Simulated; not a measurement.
# NbTe4Mo: a closer look at a trial structure, part 2 of 4

This session takes a relaxed cell of NbTe4Mo and sets out to see whether it has a gap, which orbitals make up the states near it and how charge is shared and fit an equation of state.

DFT PBE, scalar-relativistic, plane waves, PAW. Earlier steps stand in the parts before.

### Step 3. Volume × 0.97

Contents of input.yaml:

```yaml
crystal:
  lattice:
    - [3.5867777761, 0.0, 0.0]
    - [-1.7933888881, 3.1062406719, 0.0]
    - [0.0, 0.0, 14.587040371]
  atoms:
    - { symbol: Nb, position: [0.3333333333, 0.6666666667, 0.0] }
    - { symbol: Te, position: [0.3333333333, 0.6666666667, 0.3789822312] }
    - { symbol: Te, position: [0.6666666667, 0.3333333333, 0.8732772351] }
    - { symbol: Te, position: [0.3333333333, 0.6666666667, 0.6210177688] }
    - { symbol: Te, position: [0.6666666667, 0.3333333333, 0.1267227649] }
    - { symbol: Mo, position: [0.6666666667, 0.3333333333, 0.5] }
basis:
  ecutwfc: 420
kpoints:
  mp_grid: { grid: [12, 12, 4] }
hamiltonian:
  xc: pbe
scf:
  occupations: { method: gaussian, width: 0.1 }
output:
  forces: true
  stress: true
  eigenvalues: true
relax:
  adjacent_minimum: "off"
  f_tol: 0.01
  max_steps: 30
  cell: { stress_tol: 0.1, fix: [volume] }
```

Run with:

```sh
> dft run input.yaml --threads 1 --pin off --max-ram 2560MiB --backend cpu --events-out ev --progress --plain --runs-dir out
```

Standard output:

```text
Warning: RAYON_NUM_THREADS=1 ignored (pool sized by the plan → 1); use --threads N
[... 10 set-up lines as earlier in the session ...]
Crystal: 6 atoms, lattice volume = 162.520 Å³
Basis set: ecut = 420 eV, 3103 PW (Γ), exchange–correlation on 48×48×200 points (8 copies of the dense FFT grid, shifted against one another)
Bands: 55, of which v1, the nominal top of the filled ones, is band 46 counted from 1 (45 counted from 0)
[... 2 set-up lines as earlier in the session ...]
k-points: 57 of 576 (time reversal used)
[... 10 set-up lines as earlier in the session ...]
SCF iter   1: F=—  HF=-37430.188275 eV  |F-HF|=—  |Δ(HF+E_count)|=         —  Δρ=5.20e-3  dr2=1.39e-1  ethr=1.77e-3  ⟨swp⟩=7.2  Hψ=12064  notcnv=0
preconditioner: auto → LDOS  [metal: Δε(μ)=0.016 eV  Ē_g=7.147 eV  σ=0.100 eV  W_gap=0.09  n_scr=52 (ndim 8)  ℏωp=17.2 eV  f_vac=0.049  D(μ)=3.64/eV (n_scr^D=8)  β→1.0]
SCF iter   2: F=—  HF=-37430.207509 eV  |F-HF|=—  |Δ(HF+E_count)|=   1.92e-2  Δρ=5.98e-3  dr2=2.32e-1  ethr=1.53e-4  ⟨swp⟩=2.0  Hψ=4689  notcnv=0  defer=91
SCF iter   3: F=—  HF=-37430.202909 eV  |F-HF|=—  |Δ(HF+E_count)|=   4.60e-3  Δρ=5.38e-3  dr2=1.56e-1  ethr=1.53e-4  ⟨swp⟩=2.2  Hψ=4200  notcnv=0  defer=91
SCF iter   4: F=—  HF=-37430.190015 eV  |F-HF|=—  |Δ(HF+E_count)|=   1.29e-2  Δρ=2.58e-3  dr2=4.10e-2  ethr=1.53e-4  ⟨swp⟩=1.0  Hψ=3618  notcnv=0  defer=48
SCF iter   5: F=—  HF=-37430.186296 eV  |F-HF|=—  |Δ(HF+E_count)|=   3.72e-3  Δρ=7.92e-4  dr2=2.67e-3  ethr=4.51e-5  ⟨swp⟩=1.9  Hψ=3213  notcnv=0  defer=48
SCF iter   6: F=—  HF=-37430.186027 eV  |F-HF|=—  |Δ(HF+E_count)|=   2.69e-4  Δρ=1.31e-4  dr2=7.57e-5  ethr=2.93e-6  ⟨swp⟩=2.0  Hψ=3721  notcnv=0  defer=47
SCF iter   7: F=—  HF=-37430.186065 eV  |F-HF|=—  |Δ(HF+E_count)|=   3.76e-5  Δρ=3.89e-5  dr2=2.25e-6  ethr=8.32e-8  ⟨swp⟩=2.0  Hψ=5051  notcnv=0  defer=47
SCF iter   8: F=—  HF=-37430.186066 eV  |F-HF|=—  |Δ(HF+E_count)|=   9.99e-7  Δρ=1.27e-5  dr2=3.35e-7  ethr=2.47e-9  ⟨swp⟩=2.2  Hψ=5233  notcnv=0  defer=47
SCF iter   9: F=-37430.186066 eV  HF=-37430.186066 eV  |F-HF|=2.04e-8  |Δ(HF+E_count)|=   9.57e-8  Δρ=5.23e-6  dr2=3.16e-8  ethr=1.10e-10  ⟨swp⟩=11.4  Hψ=13207  notcnv=0
SCF 1 converged in 9 iterations: F = -37430.186066 eV  dr2 = 3.16e-8
relax step   1: F+E_penalty+E_count = -37430.18606614 eV  Δ(F+E_penalty+E_count) = +0.000e0 eV  max|allowed force component| = 4.205e-1 eV/Å  Δτ_max = 0.0000 Å  P = +2.647 GPa  Ω = 162.520 Å³  fix = [volume]  reactions: volume +2.647 GPa  (9 SCF iters, dr2 threshold 1.00e-7 eV, accepted)
Basis set: ecut = 420 eV, 3131 PW (Γ), exchange–correlation on 48×48×200 points (8 copies of the dense FFT grid, shifted against one another)
Initial density: handed on by an earlier stage of this run
Initial wavefunctions: those handed on with the density
iter 1 solved again at ethr=2.49e-4 eV; its pass at ethr=3.10e-3 eV (dr2=2.27e-1 eV) is discarded
SCF iter   1: F=—  HF=-37430.107133 eV  |F-HF|=—  |Δ(HF+E_count)|=         —  Δρ=8.13e-3  dr2=2.13e-1  ethr=2.49e-4  ⟨swp⟩=1.1  Hψ=14784  notcnv=0
preconditioner: auto → LDOS  [metal: Δε(μ)=0.007 eV  Ē_g=6.876 eV  σ=0.100 eV  W_gap=0.04  n_scr=52 (ndim 8)  ℏωp=17.2 eV  f_vac=0.017  D(μ)=4.18/eV (n_scr^D=26)  β→1.0]
SCF iter   2: F=—  HF=-37430.164146 eV  |F-HF|=—  |Δ(HF+E_count)|=   5.70e-2  Δρ=1.32e-2  dr2=7.14e-1  ethr=2.34e-4  ⟨swp⟩=2.3  Hψ=5945  notcnv=0  recentre
SCF iter   3: F=—  HF=-37430.093091 eV  |F-HF|=—  |Δ(HF+E_count)|=   7.11e-2  Δρ=5.48e-3  dr2=1.44e-1  ethr=2.34e-4  ⟨swp⟩=2.2  Hψ=5307  notcnv=0  defer=64
SCF iter   4: F=—  HF=-37430.078616 eV  |F-HF|=—  |Δ(HF+E_count)|=   1.45e-2  Δρ=1.07e-3  dr2=5.08e-3  ethr=1.59e-4  ⟨swp⟩=1.8  Hψ=3380  notcnv=0  defer=64
SCF iter   5: F=—  HF=-37430.078279 eV  |F-HF|=—  |Δ(HF+E_count)|=   3.37e-4  Δρ=5.09e-4  dr2=5.23e-4  ethr=5.59e-6  ⟨swp⟩=1.7  Hψ=3213  notcnv=0  defer=64
SCF iter   6: F=—  HF=-37430.078312 eV  |F-HF|=—  |Δ(HF+E_count)|=   3.28e-5  Δρ=1.62e-4  dr2=5.81e-5  ethr=5.75e-7  ⟨swp⟩=1.7  Hψ=3385  notcnv=0  defer=60
SCF iter   7: F=—  HF=-37430.078311 eV  |F-HF|=—  |Δ(HF+E_count)|=   4.23e-7  Δρ=4.39e-5  dr2=2.24e-6  ethr=6.39e-8  ⟨swp⟩=2.2  Hψ=4031  notcnv=0  defer=60
SCF iter   8: F=-37430.078312 eV  HF=-37430.078312 eV  |F-HF|=1.15e-7  |Δ(HF+E_count)|=   4.87e-7  Δρ=1.43e-5  dr2=4.82e-7  ethr=6.59e-10  ⟨swp⟩=11.0  Hψ=13426  notcnv=0
SCF 2 converged in 8 iterations: F = -37430.078312 eV  dr2 = 4.82e-7
relax step   2: F+E_penalty+E_count = -37430.07831155 eV  Δ(F+E_penalty+E_count) = +1.078e-1 eV  max|allowed force component| = 9.734e-1 eV/Å  Δτ_max = 0.1300 Å  P = -3.038 GPa  Ω = 162.520 Å³  energy of the carried Pulay correction = +9.450e-18 eV  fix = [volume]  (8 SCF iters, dr2 threshold 6.00e-7 eV, rejected (line search))
iter 1 solved again at ethr=6.92e-5 eV; its pass at ethr=3.10e-3 eV (dr2=6.30e-2 eV) is discarded
SCF iter   1: F=—  HF=-37430.228437 eV  |F-HF|=—  |Δ(HF+E_count)|=         —  Δρ=4.56e-3  dr2=6.62e-2  ethr=6.92e-5  ⟨swp⟩=1.0  Hψ=12370  notcnv=0
preconditioner: auto → LDOS  [metal: Δε(μ)=0.020 eV  Ē_g=6.986 eV  σ=0.100 eV  W_gap=0.11  n_scr=52 (ndim 8)  ℏωp=17.2 eV  f_vac=0.030  D(μ)=4.14/eV (n_scr^D=26)  β→1.0]
SCF iter   2: F=—  HF=-37430.237156 eV  |F-HF|=—  |Δ(HF+E_count)|=   8.72e-3  Δρ=5.83e-3  dr2=1.18e-1  ethr=6.92e-5  ⟨swp⟩=2.1  Hψ=5926  notcnv=0
SCF iter   3: F=—  HF=-37430.220043 eV  |F-HF|=—  |Δ(HF+E_count)|=   1.71e-2  Δρ=9.55e-4  dr2=4.56e-3  ethr=6.92e-5  ⟨swp⟩=2.1  Hψ=4811  notcnv=0
SCF iter   4: F=—  HF=-37430.219664 eV  |F-HF|=—  |Δ(HF+E_count)|=   3.79e-4  Δρ=4.82e-4  dr2=1.45e-3  ethr=5.02e-6  ⟨swp⟩=2.0  Hψ=5414  notcnv=0  defer=1
SCF iter   5: F=—  HF=-37430.219527 eV  |F-HF|=—  |Δ(HF+E_count)|=   1.37e-4  Δρ=2.36e-4  dr2=2.98e-4  ethr=1.60e-6  ⟨swp⟩=1.7  Hψ=3368  notcnv=0  defer=1
SCF iter   6: F=—  HF=-37430.219511 eV  |F-HF|=—  |Δ(HF+E_count)|=   1.62e-5  Δρ=7.70e-5  dr2=3.05e-5  ethr=3.27e-7  ⟨swp⟩=1.2  Hψ=3098  notcnv=0  defer=1
SCF iter   7: F=—  HF=-37430.219542 eV  |F-HF|=—  |Δ(HF+E_count)|=   3.16e-5  Δρ=1.91e-5  dr2=8.30e-7  ethr=3.35e-8  ⟨swp⟩=1.9  Hψ=3409  notcnv=0  defer=1
SCF iter   8: F=—  HF=-37430.219546 eV  |F-HF|=—  |Δ(HF+E_count)|=   3.46e-6  Δρ=3.87e-6  dr2=4.41e-8  ethr=9.12e-10  ⟨swp⟩=2.0  Hψ=4288  notcnv=0  defer=1
SCF iter   9: F=—  HF=-37430.219546 eV  |F-HF|=—  |Δ(HF+E_count)|=   7.03e-9  Δρ=1.29e-6  dr2=3.54e-9  ethr=4.85e-11  ⟨swp⟩=2.0  Hψ=3768  notcnv=0  defer=1
SCF iter  10: F=—  HF=-37430.219546 eV  |F-HF|=—  |Δ(HF+E_count)|=   1.19e-9  Δρ=4.35e-7  dr2=2.80e-10  ethr=3.89e-12  ⟨swp⟩=2.0  Hψ=4016  notcnv=0  defer=1
SCF iter  11: F=-37430.219546 eV  HF=-37430.219546 eV  |F-HF|=7.28e-12  |Δ(HF+E_count)|=  1.67e-10  Δρ=1.35e-7  dr2=4.04e-11  ethr=1.00e-12  ⟨swp⟩=7.1  Hψ=10889  notcnv=0
SCF 3 converged in 11 iterations: F = -37430.219546 eV  dr2 = 4.04e-11
relax step   3: F+E_penalty+E_count = -37430.21954597 eV  Δ(F+E_penalty+E_count) = -3.348e-2 eV  max|allowed force component| = 2.953e-2 eV/Å  Δτ_max = 0.0508 Å  P = +0.337 GPa  Ω = 162.520 Å³  energy of the carried Pulay correction = -1.417e-17 eV  fix = [volume]  reactions: volume +0.337 GPa  (11 SCF iters, accepted)
Basis set: ecut = 420 eV, 3133 PW (Γ), exchange–correlation on 48×48×200 points (8 copies of the dense FFT grid, shifted against one another)
iter 1 solved again at ethr=1.33e-7 eV; its pass at ethr=3.10e-3 eV (dr2=1.21e-4 eV) is discarded
SCF iter   1: F=—  HF=-37430.219665 eV  |F-HF|=—  |Δ(HF+E_count)|=         —  Δρ=1.82e-4  dr2=1.15e-4  ethr=1.33e-7  ⟨swp⟩=3.1  Hψ=13839  notcnv=0
preconditioner: auto → LDOS  [metal: Δε(μ)=0.010 eV  Ē_g=7.018 eV  σ=0.100 eV  W_gap=0.06  n_scr=52 (ndim 8)  ℏωp=17.2 eV  f_vac=0.030  D(μ)=3.97/eV (n_scr^D=26)  β→1.0]
SCF iter   2: F=—  HF=-37430.219677 eV  |F-HF|=—  |Δ(HF+E_count)|=   1.17e-5  Δρ=2.25e-4  dr2=1.90e-4  ethr=1.27e-7  ⟨swp⟩=2.7  Hψ=5669  notcnv=0
SCF iter   3: F=—  HF=-37430.219659 eV  |F-HF|=—  |Δ(HF+E_count)|=   1.80e-5  Δρ=1.18e-4  dr2=6.99e-5  ethr=1.27e-7  ⟨swp⟩=2.0  Hψ=4432  notcnv=0
SCF iter   4: F=—  HF=-37430.219681 eV  |F-HF|=—  |Δ(HF+E_count)|=   2.22e-5  Δρ=4.02e-5  dr2=5.36e-6  ethr=7.69e-8  ⟨swp⟩=1.9  Hψ=3199  notcnv=0
SCF iter   5: F=—  HF=-37430.219685 eV  |F-HF|=—  |Δ(HF+E_count)|=   3.84e-6  Δρ=1.18e-5  dr2=4.49e-7  ethr=5.89e-9  ⟨swp⟩=2.0  Hψ=3626  notcnv=0
SCF iter   6: F=-37430.219685 eV  HF=-37430.219685 eV  |F-HF|=1.94e-8  |Δ(HF+E_count)|=   2.87e-8  Δρ=3.31e-6  dr2=2.77e-8  ethr=5.99e-11  ⟨swp⟩=4.9  Hψ=12171  notcnv=0
SCF 4 converged in 6 iterations: F = -37430.219685 eV  dr2 = 2.77e-8
relax step   4: F+E_penalty+E_count = -37430.21968470 eV  Δ(F+E_penalty+E_count) = -1.387e-4 eV  max|allowed force component| = 8.970e-4 eV/Å  Δτ_max = 0.0029 Å  P = +0.461 GPa  Ω = 162.520 Å³  fix = [volume]  reactions: volume +0.461 GPa  (6 SCF iters, dr2 threshold 5.45e-8 eV, accepted)
Basis set: ecut = 420 eV, 3133 PW (Γ), exchange–correlation on 50×50×200 points (8 copies of the dense FFT grid, shifted against one another)
Initial wavefunctions: pseudopotential atomic-orbital guess (no wavefunctions were taken with the density)
iter 1 solved again at ethr=1.78e-7 eV; its pass at ethr=3.10e-3 eV (dr2=1.62e-4 eV) is discarded
SCF iter   1: F=—  HF=-37430.219378 eV  |F-HF|=—  |Δ(HF+E_count)|=         —  Δρ=1.27e-4  dr2=6.41e-7  ethr=1.78e-7  ⟨swp⟩=3.9  Hψ=20143  notcnv=0
preconditioner: auto → LDOS  [metal: Δε(μ)=0.009 eV  Ē_g=7.019 eV  σ=0.100 eV  W_gap=0.05  n_scr=52 (ndim 8)  ℏωp=17.2 eV  f_vac=0.030  D(μ)=3.97/eV (n_scr^D=26)  β→1.0]
SCF iter   2: F=—  HF=-37430.219681 eV  |F-HF|=—  |Δ(HF+E_count)|=   3.02e-4  Δρ=4.91e-6  dr2=6.55e-8  ethr=7.04e-10  ⟨swp⟩=2.1  Hψ=5691  notcnv=0
SCF iter   3: F=—  HF=-37430.219681 eV  |F-HF|=—  |Δ(HF+E_count)|=   5.08e-8  Δρ=1.03e-5  dr2=5.10e-7  ethr=7.20e-11  ⟨swp⟩=2.0  Hψ=5728  notcnv=0  recentre
SCF iter   4: F=—  HF=-37430.219681 eV  |F-HF|=—  |Δ(HF+E_count)|=   6.34e-8  Δρ=8.57e-7  dr2=1.75e-9  ethr=7.20e-11  ⟨swp⟩=2.0  Hψ=5697  notcnv=0
SCF iter   5: F=—  HF=-37430.219681 eV  |F-HF|=—  |Δ(HF+E_count)|=   5.28e-9  Δρ=3.19e-7  dr2=2.60e-10  ethr=1.92e-12  ⟨swp⟩=2.0  Hψ=3883  notcnv=0
SCF iter   6: F=-37430.219681 eV  HF=-37430.219681 eV  |F-HF|=7.28e-12  |Δ(HF+E_count)|=  1.09e-10  Δρ=1.53e-7  dr2=8.01e-11  ethr=1.00e-12  ⟨swp⟩=6.5  Hψ=11061  notcnv=0
SCF 5 converged in 6 iterations: F = -37430.219681 eV  dr2 = 8.01e-11
relax step   5: F+E_penalty+E_count = -37430.21968064 eV  Δ(F+E_penalty+E_count) = +4.054e-6 eV  max|allowed force component| = 8.743e-4 eV/Å  Δτ_max = 0.0000 Å  P = +0.460 GPa  Ω = 162.520 Å³  fix = [volume]  reactions: volume +0.460 GPa  stress off target by 4.42e-3 GPa on what of the cell is left free  SCF on the basis re-selected at this cell (its energy is not comparable with the rows above)  (6 SCF iters)
basis re-selected at this cell: Δ(F+E_penalty+E_count) = +4.054e-6 eV, ΔP = -0.001 GPa vs the last step (what re-selecting the basis moved, of the pressure what is left beyond the Pulay correction that the steps carried, after the strain that the cell walked since its last selection, with what the two solves' SCF thresholds leave and, on support functions, any second-order correction that the steps lacked; it is no measure of the basis error at this ecutwfc). The dense FFT grid was sized anew with the basis: this SCF ran on 25×25×100 points, the steps before it on 24×24×100, so part of this shift can come from that change (see relax.cell in the input reference). This SCF's stress stands 4.42e-3 GPa from its target on what of the cell is left free (relax.cell.stress_tol is 1.00e-1 GPa) and its largest allowed force component is 8.74e-4 eV/Å (relax.f_tol is 1.00e-2 eV/Å): within both
SCF converged after 6 iterations
Free energy (F): -37430.219681 eV
Harris-Foulkes:  -37430.219681 eV  (|F-HF|=7.28e-12)
Internal energy: -37430.199844 eV  (E = F + TS)
E sigma→0 (E₀):  -37430.209763 eV
Entropy (-TS):   -0.019836 eV (-3.306 meV/atom)
Fermi energy:    11.118970 eV
--- Per-component energies (eV) ---
  E_band       = -1227.185386
  E_kinetic    = 1557.527433
  E_local      = -7641.111548  (includes V_loc(G=0)·N_el)
  E_nonlocal   = -976.517519
  E_hartree    = 4232.280601
  E_xc         = -855.963967
  E_vxc        = -858.365788  (∫ρ·V_xc dr)
  E_paw        = -24925.580076  (= ΣΔE_a)
  E_vpaw       = -1773.278461  (= ΣTr[D̂ρ^β])
  E_aug_tail   = -0.000733  (compensation charges beyond the density's cutoff)
  E_ewald      = -8820.834035
  E_smearing   = -0.019836  (= −TS)
  E_closure    = 0.000000  (closes the sum)
  Σ components = -37430.219681   (vs F -37430.219681, Δ=0.00e0)
--- Forces (eV/Å), atoms counted from 1 ---
  atom   1  Nb    -0.00000000     0.00000000    -0.00000000
  atom   2  Te     0.00000000     0.00000000     0.00055834
  atom   3  Te    -0.00000000    -0.00000000     0.00087426
  atom   4  Te     0.00000000     0.00000000    -0.00055834
  atom   5  Te    -0.00000000    -0.00000000    -0.00087426
  atom   6  Mo    -0.00000000    -0.00000000     0.00000000
  max |Σ_I F_I| component: 2.31e-17 eV/Å
--- Stress (GPa, compression-positive) ---
        0.457756       0.000000       0.000000
        0.000000       0.457756       0.000000
        0.000000       0.000000       0.464392
  P = ⅓ Tr σ = 0.4600 GPa (4.600 kbar)
--- Band table (eV; the first three rows and the last of 57) ---
  k-point 0: bands = ["-49.8028", "-43.7472", "-25.5837", "-25.5837", "-25.5725", "-25.5725", "-25.5247", "-25.5247", "-25.5145", "-25.5145", "-25.5035", "-25.4937", "-25.1955", "-25.1955", "-25.1931", "-25.1931", "-25.1509", "-25.1509", "-25.1476", "-25.1476", "-25.1376", "-25.1316", "-23.9161", "-23.8344", "-23.8344", "-19.8237", "-19.7731", "-19.7731", "-1.5216", "-1.0538", "-0.6173", "-0.1496", "5.7018", "6.8305", "8.4432", "9.1749", "9.1749", "9.9404", "9.9404", "9.9510", "9.9510", "10.4998", "10.7994", "10.7994", "10.8068", "11.5340", "13.7729", "13.7729", "14.0356", "14.0356", "14.2125", "14.2125", "14.4595", "14.4595", "16.3615"]
  k-point 1: bands = ["-49.8028", "-43.7472", "-25.5837", "-25.5837", "-25.5725", "-25.5725", "-25.5247", "-25.5247", "-25.5145", "-25.5145", "-25.5035", "-25.4937", "-25.1955", "-25.1955", "-25.1931", "-25.1931", "-25.1509", "-25.1509", "-25.1476", "-25.1476", "-25.1376", "-25.1316", "-23.9161", "-23.8344", "-23.8344", "-19.8237", "-19.7731", "-19.7731", "-1.5129", "-1.0916", "-0.5541", "-0.1856", "5.8076", "6.5957", "8.7666", "9.1749", "9.1749", "9.9357", "9.9357", "9.9558", "9.9558", "10.0838", "10.7992", "10.7992", "10.9943", "11.5544", "13.7714", "13.7714", "14.0341", "14.0341", "14.2232", "14.2232", "14.4514", "14.4514", "16.4706"]
  k-point 2: bands = ["-49.8028", "-43.7472", "-25.5837", "-25.5837", "-25.5725", "-25.5725", "-25.5247", "-25.5247", "-25.5145", "-25.5145", "-25.5036", "-25.4937", "-25.1955", "-25.1955", "-25.1931", "-25.1931", "-25.1509", "-25.1509", "-25.1476", "-25.1476", "-25.1376", "-25.1316", "-23.9161", "-23.8344", "-23.8344", "-19.8237", "-19.7731", "-19.7731", "-1.5033", "-1.1255", "-0.4829", "-0.2346", "6.0040", "6.2979", "9.1749", "9.1749", "9.3688", "9.4659", "9.9326", "9.9326", "9.9591", "9.9591", "10.7990", "10.7990", "11.0763", "11.5758", "13.7699", "13.7699", "14.0327", "14.0327", "14.2345", "14.2345", "14.4427", "14.4427", "16.6420"]
  k-point 56: bands = ["-49.7959", "-43.7344", "-25.5861", "-25.5693", "-25.5638", "-25.5634", "-25.5408", "-25.5293", "-25.5192", "-25.5186", "-25.4984", "-25.4846", "-25.1904", "-25.1855", "-25.1845", "-25.1843", "-25.1576", "-25.1542", "-25.1515", "-25.1510", "-25.1300", "-25.1227", "-23.9251", "-23.8870", "-23.8554", "-19.8970", "-19.8697", "-19.7706", "0.5270", "0.8259", "0.9588", "1.0965", "6.5867", "6.6975", "6.9695", "7.1009", "7.3074", "7.6410", "7.7692", "7.8743", "8.6141", "8.6281", "9.2783", "9.5221", "10.8782", "11.5770", "11.8430", "12.8757", "12.9602", "13.2798", "13.4033", "14.1685", "14.5646", "15.1929", "16.0104"]
--- Relaxed structure (4 steps of the walk, 3 accepted, 1 SCFs on fresh bases) ---
  F+E_penalty+E_count = -37430.21968064 eV   max|allowed force component| = 8.743e-4 eV/Å   (the final SCF, on the basis selected at the relaxed cell)
  cell:  # Å, volume = 162.5200 Å³
    - [3.614695382326969, 2.9092113104260353e-11, 0.0]
    - [-1.807347691188679, 3.1304180280229135, 0.0]
    - [0.0, 0.0, 14.362588464159249]
  atoms:
    - { symbol: Nb, position: [0.3333333333333332, 0.6666666666666666, -8.423658472853063e-20] }
    - { symbol: Te, position: [0.3333333333333332, 0.6666666666666666, 0.3757573198561512] }
    - { symbol: Te, position: [0.6666666666666667, 0.33333333333333337, 0.8699972495388962] }
    - { symbol: Te, position: [0.3333333333333332, 0.6666666666666666, 0.6242426801438492] }
    - { symbol: Te, position: [0.6666666666666667, 0.33333333333333337, 0.13000275046110396] }
    - { symbol: Mo, position: [0.6666666666666667, 0.33333333333333337, 0.5000000000000001] }
```

Run time: 5.2 min. Hardware: 1 thread of Arm Neoverse V1, shared host; peak memory 0.65 GiB.

The steps of the relaxation:

```csv
step,energy from step 1 (eV/cell),largest force component (eV/Å),pressure (GPa),volume (Å³)
1,0.0000,0.4205,2.65,162.52
2,0.1078,0.9734,-3.04,162.52
3,-0.0335,0.0295,0.34,162.52
4,-0.0336,0.0009,0.46,162.52
5,-0.0336,0.0009,0.46,162.52
```

Step 1 is the start. Step 5 repeats the geometry before it on a plane-wave basis chosen anew for that cell, so its energy need not be comparable with the rows above. Step 2 was tried and not accepted.

|  | before | after | change |
| --- | --- | --- | --- |
| a (Å) | 3.587 | 3.615 | +0.8 % |
| b (Å) | 3.587 | 3.615 | +0.8 % |
| c (Å) | 14.587 | 14.363 | -1.5 % |
| volume (Å³/atom) | 27.09 | 27.09 | 0.0 % |
| shortest distance (Å) | 2.721 | 2.746 | +0.9 % |
| space group (0.01 Å) | P-6m2 | P-6m2 | same |

Forces and stress were held to the start's 12 operations: a distortion of lower symmetry was not tested.

### Step 4. Changed: symmetry.detect false

Contents of input.yaml:

```yaml
crystal:
  lattice:
    - [3.6146953823, 0.0, 0.0]
    - [-1.8073476912, 3.130418028, 0.0]
    - [0.0, 0.0, 14.3625884642]
  atoms:
    - { symbol: Nb, position: [0.3333333333, 0.6666666667, 0.0] }
    - { symbol: Te, position: [0.3333333333, 0.6666666667, 0.3757573199] }
    - { symbol: Te, position: [0.6666666667, 0.3333333333, 0.8699972495] }
    - { symbol: Te, position: [0.3333333333, 0.6666666667, 0.6242426801] }
    - { symbol: Te, position: [0.6666666667, 0.3333333333, 0.1300027505] }
    - { symbol: Mo, position: [0.6666666667, 0.3333333333, 0.5] }
  symmetry: { detect: false }
basis:
  ecutwfc: 420
kpoints:
  mp_grid: { grid: [12, 12, 4] }
hamiltonian:
  xc: pbe
scf:
  occupations: { method: gaussian, width: 0.1 }
output:
  forces: true
  eigenvalues: true
  stress: true
```

Run with:

```sh
> dft run input.yaml --threads 1 --pin off --max-ram 2560MiB --backend cpu --events-out ev --progress --plain --runs-dir out
```

Standard output, cut to the lines that bear on the results:

```text
Warning: RAYON_NUM_THREADS=1 ignored (pool sized by the plan → 1); use --threads N
[...]
[... 5 set-up lines as earlier in the session ...]
[...]
Crystal: 6 atoms, lattice volume = 162.520 Å³
[...]
  atom   3  Te    -0.00000001    -0.00000000     0.00085193
  atom   4  Te     0.00000001    -0.00000001    -0.00059661
  atom   5  Te     0.00000000     0.00000001    -0.00085349
  atom   6  Mo    -0.00000001    -0.00000002    -0.00000336
[...]
--- Stress (GPa, compression-positive) ---
        0.457766       0.000000      -0.000000
        0.000000       0.457766       0.000000
       -0.000000       0.000000       0.464372
  P = ⅓ Tr σ = 0.4600 GPa (4.600 kbar)
--- Band table (eV; the first three rows and the last of 292) ---
[...]
```

It took 3.9 min on 1 thread of Arm Neoverse V1, shared host; peak memory 1.7 GiB.

| run | ending | energy change | pressure (GPa) | gap (eV) | force (eV/Å) | cycles | time |
| --- | --- | --- | --- | --- | --- | --- | --- |
| step 3 | converged | 0 | 0.5 | 0.00 | 0.00 | - | 5.2 min |
| variant | converged | 0.0 meV/atom | 0.5 | 0.00 | 0.00 | 8 | 3.9 min |

With the changed use of symmetry the energy agrees within 0.5 meV/atom.

[end of part 2 of 4]
